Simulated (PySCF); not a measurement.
# C₅H₅O₂P: runs on many settings, part 2 of 2

PySCF 2.14.0. Atoms count from 0.

**5. Shielding tensors: OPBE/pcSseg-1**

Job settings and geometry (Å):

```
{"job": {"kind": "nmr", "xc": "OPBE", "basis": "pcSseg-1", "pop": true, "scf": {"conv": 1e-06, "level_shift": 0.3}}, "charge": 0, "multiplicity": 1}
C     -2.393150     0.121816    -0.310792
C     -0.917192     0.036395    -0.111163
C     -0.299043    -0.857356     0.710480
O      1.026122    -0.793961     0.769568
C      1.496855     0.186189    -0.033467
C      2.916869     0.410241    -0.104507
O      3.427579     1.261074    -0.795768
P      0.287000     1.076454    -0.902770
H     -2.903068    -0.628213     0.289407
H     -2.759769     1.106841    -0.026514
H     -2.645843    -0.036141    -1.358011
H     -0.756872    -1.615528     1.323072
H      3.516124    -0.267326     0.532736
```

With the program's defaults for keys left out, this is: GIAO OPBE/pcSseg-1 NMR shielding, non-relativistic, gas phase.

The program printed:

```text
final grid: 117248 points
cycle   1  E = -684.8663294338  dE =  1.378e+00  |g| = 9.699e-01  |ddm| = 3.540e+00
cycle   2  E = -684.6853050784  dE =  1.810e-01  |g| = 1.473e+00  |ddm| = 2.312e+00
cycle   3  E = -685.0166548630  dE = -3.313e-01  |g| = 5.234e-01  |ddm| = 7.313e-01
cycle   4  E = -685.0690706609  dE = -5.242e-02  |g| = 1.586e-01  |ddm| = 4.880e-01
cycle   5  E = -685.0752222246  dE = -6.152e-03  |g| = 3.024e-02  |ddm| = 1.974e-01
cycle   6  E = -685.0755306035  dE = -3.084e-04  |g| = 1.471e-02  |ddm| = 4.254e-02
cycle   7  E = -685.0755995569  dE = -6.895e-05  |g| = 6.360e-03  |ddm| = 1.760e-02
cycle   8  E = -685.0756102891  dE = -1.073e-05  |g| = 2.122e-03  |ddm| = 8.240e-03
cycle   9  E = -685.0756123101  dE = -2.021e-06  |g| = 8.880e-04  |ddm| = 4.548e-03
cycle  10  E = -685.0756127732  dE = -4.632e-07  |g| = 4.049e-04  |ddm| = 2.612e-03
level shift removed, Fock matrix diagonalised once more
converged SCF energy = -685.0756127732

GIAO shielding tensors (ppm)
atom      isotropic    diamagn.    paramagn.     s11        s22        s33       span
  0 C      171.060     244.254     -73.194    156.370    168.750    188.060     31.690
  1 C       41.137     270.793    -229.656    -58.300     30.995    150.715    209.016
  2 C       41.456     253.343    -211.887    -34.494     65.980     92.881    127.375
  3 O      -10.500     397.780    -408.279   -238.709    -10.933    218.144    456.853
  4 C        1.210     268.582    -267.372   -107.963     35.291     76.301    184.264
  5 C       14.704     242.350    -227.647    -64.475     14.402     94.184    158.658
  6 O     -270.880     395.426    -666.306   -832.415   -344.614    364.387   1196.802
  7 P      159.650     970.373    -810.723    -82.050     75.920    485.080    567.129
  8 H       29.273      28.790       0.483     24.362     28.379     35.078     10.717
  9 H       28.927      27.979       0.948     24.289     27.414     35.076     10.786
 10 H       28.926      27.979       0.948     24.285     27.420     35.073     10.789
 11 H       23.706      32.619      -8.913     20.664     23.788     26.666      6.003
 12 H       21.524      25.762      -4.238     19.083     21.654     23.837      4.754
```

Run time: 39 s. Hardware: 1 thread of Intel Xeon at 2.70GHz, shared host; peak memory 0.71 GiB.

Shifts follow as δ = σ(reference) − σ, with reference shieldings (ppm) from runs at the same level and on the same kind of geometry: 1H TMS 31.67, 13C TMS 187.5, 17O H2O 333.6, 31P PH3 614.8. The references are single molecules in the gas phase, so shifts against H2O, NH3, PH3, H3PO4 or CFCl3 are not on the usual liquid scales and can be off by tens of ppm. Atoms listed in one row are averaged.

```
      atoms                                          environment  σ (ppm)  δ (ppm)
         C4  substituted aromatic carbon next to the ring oxygen      1.2    186.3
         C5                             aldehyde carbonyl carbon     14.7    172.8
         C1                          substituted aromatic carbon     41.1    146.4
         C2                  aromatic CH next to the ring oxygen     41.5    146.0
         C0                    methyl carbon on an aromatic ring    171.1     16.4
        H12              hydrogen on an aldehyde carbonyl carbon    21.52    10.15
        H11   hydrogen on an aromatic CH next to the ring oxygen    23.71     7.97
H8, H9, H10      hydrogen on a methyl carbon on an aromatic ring    29.04     2.63
         O6                                      aldehyde oxygen   -270.9    604.5
         O3                                 aromatic ring oxygen    -10.5    344.1
         P7       phosphorus bonded to 2 C, in a 5-membered ring    159.7    455.2
```

The run also stored atomic charges by several schemes (e):

```
atoms  Mulliken    IAO  Hirshfeld  ESP fit
   C0     -0.14  -0.44      -0.11    -0.59
   C1     -0.70  -0.23      -0.07     0.20
   C2      0.33   0.02       0.02    -0.16
   O3     -0.31  -0.17      -0.02    -0.13
   C4     -0.22  -0.12      -0.02     0.04
   C5      0.30   0.20       0.08     0.37
   O6     -0.34  -0.38      -0.21    -0.40
   P7      0.53   0.34       0.08    -0.07
```

Mayer bond orders: C0–C1 1.06, C1–C2 1.49, C2–O3 1.12, O3–C4 1.00, C4–C5 1.04, C5–O6 1.95, C4–P7 1.37, P7–C1 1.15.

Ring of atoms C1, C2, O3, C4, P7: NICS(0) -10.2, NICS(1) -10.4, NICS(1)zz -23.2 ppm (means of both faces).

**6. Shielding tensors: B97-D/STO-3G**

The job, as its differences from that of step 5:

```diff
@@ -1,2 +1,2 @@
-{"job": {"kind": "nmr", "xc": "OPBE", "basis": "pcSseg-1", "pop": true, "scf": {"conv": 1e-06, "level_shift": 0.3}}, "charge": 0, "multiplicity": 1}
+{"job": {"kind": "nmr", "xc": "B97-D", "basis": "STO-3G", "pop": false, "grid": 1}, "charge": 0, "multiplicity": 1}
 C     -2.393150     0.121816    -0.310792
```

With the program's defaults for keys left out, this is: GIAO B97-D/STO-3G NMR shielding, non-relativistic, gas phase.

The program printed:

```text
final grid: 55032 points
cycle   1  E = -676.6959858870  dE =  1.428e+00  |g| = 6.943e-01  |ddm| = 5.308e+00
cycle   2  E = -673.7811287587  dE =  2.915e+00  |g| = 2.348e+00  |ddm| = 4.362e+00
cycle   3  E = -676.7705554970  dE = -2.989e+00  |g| = 5.370e-01  |ddm| = 4.102e+00
cycle   4  E = -676.8715053234  dE = -1.009e-01  |g| = 1.035e-01  |ddm| = 8.312e-01
cycle   5  E = -676.8574601985  dE =  1.405e-02  |g| = 2.120e-01  |ddm| = 5.775e-01
cycle   6  E = -676.8758661396  dE = -1.841e-02  |g| = 3.968e-02  |ddm| = 4.098e-01
cycle   7  E = -676.8763976693  dE = -5.315e-04  |g| = 8.657e-03  |ddm| = 6.697e-02
cycle   8  E = -676.8764154435  dE = -1.777e-05  |g| = 4.475e-03  |ddm| = 1.942e-02
cycle   9  E = -676.8764240724  dE = -8.629e-06  |g| = 9.664e-04  |ddm| = 9.525e-03
cycle  10  E = -676.8764241709  dE = -9.849e-08  |g| = 7.686e-04  |ddm| = 2.687e-03
cycle  11  E = -676.8764243851  dE = -2.143e-07  |g| = 2.809e-04  |ddm| = 1.680e-03
cycle  12  E = -676.8764244115  dE = -2.636e-08  |g| = 4.037e-05  |ddm| = 3.874e-04
cycle  13  E = -676.8764244122  dE = -7.331e-10  |g| = 3.081e-06  |ddm| = 7.922e-05
converged SCF energy = -676.8764244122

GIAO shielding tensors (ppm)
atom      isotropic    diamagn.    paramagn.     s11        s22        s33       span
  0 C      209.902     243.595     -33.693    200.941    206.598    222.166     21.225
  1 C      106.318     259.197    -152.878     20.219    103.079    195.657    175.439
  2 C      118.433     259.051    -140.618     66.691    133.927    154.682     87.991
  3 O      132.266     378.490    -246.223   -100.828    173.734    323.894    424.722
  4 C       80.132     261.631    -181.498     -6.855    103.487    143.765    150.620
  5 C      114.114     254.510    -140.396     32.930    139.051    170.361    137.431
  6 O     -215.868     380.691    -596.559   -925.458   -188.241    466.095   1391.553
  7 P      277.221     958.109    -680.888     -7.848    242.452    597.057    604.905
  8 H       30.967      30.107       0.859     25.323     29.484     38.093     12.770
  9 H       31.081      29.742       1.339     26.267     28.801     38.175     11.907
 10 H       31.081      29.741       1.340     26.264     28.806     38.173     11.910
 11 H       25.963      32.567      -6.604     22.788     25.426     29.674      6.886
 12 H       23.112      28.527      -5.415     20.184     22.515     26.636      6.452
```

Wall time 7.5 s (1 thread of Intel Xeon at 2.70GHz, shared host); peak memory 0.57 GiB.

Key values: δ C4 149.9, C1 123.7, C5 115.9, C2 111.6, H12 9.99, H11 7.14 ppm.

**7. Comparing the runs: NMR shifts**

Shifts (ppm) of some atoms, chosen among heavy atoms and hydrogens apart, means over like atoms, with basis size and wall time:

```
          run     C4     C5     C2   H11    H8     O6     O3  functions   time
OPBE/pcSseg-1  186.3  172.8  146.0  7.97  2.63  604.5  344.1        168   39 s
 B97-D/STO-3G  149.9  115.9  111.6  7.14  2.06  547.2  199.1         49  7.5 s
```

**8. Summary of results**

What follows sums up all 2 parts.

```
                                                              quantity                                            value
                             largest coupling of the table (PBE0/MINI)                         1J(C,P) C4–P7, -107.2 Hz
                                13C shifts against TMS (OPBE/pcSseg-1)             186.3, 172.8, 146.4, 146.0, 16.4 ppm
1H shifts against TMS (OPBE/pcSseg-1, means over atoms taken as alike)                            10.15, 7.97, 2.63 ppm
                                17O shifts against H2O (OPBE/pcSseg-1)                                 604.5, 344.1 ppm
                                31P shifts against PH3 (OPBE/pcSseg-1)                                        455.2 ppm
                                              range of the shift of O3                               199.1 to 344.1 ppm
                                         property runs in this session  5, of which 0 failed and 4 gave unsound results
```

Single values in the summary come from the first run of each kind that ended normally (OPBE/pcSseg-1; PBE0/MINI), which need not be the best level. A minimal basis gives no usable values, so read them as a test of settings alone. Of the pairs tabulated at PBE0/MINI, C4–P7 couples most strongly (-107.2 Hz; Fermi contact -77.9 Hz). Couplings across rotatable bonds belong to this one conformer; where others are populated, the observed values are averages. H12 (hydrogen on an aldehyde carbonyl carbon) lies farthest downfield among hydrogen, at 10.15 ppm; the C=O anisotropy and electron withdrawal place aldehyde protons far downfield. At OPBE/pcSseg-1: The widest tensor belongs to O6: span 1197 ppm, with a paramagnetic part of -666 ppm. NICS(1)zz of -23 ppm above the planar ring from C1 marks a diatropic (aromatic) ring current. In ppm, O3 moves most: its shift spreads over 145.1 ppm, from 199.1 (B97-D/STO-3G) to 344.1 (OPBE/pcSseg-1). A minimal basis is unusable for shieldings, so that end is no result. Couplings from bases without tight functions are rough.
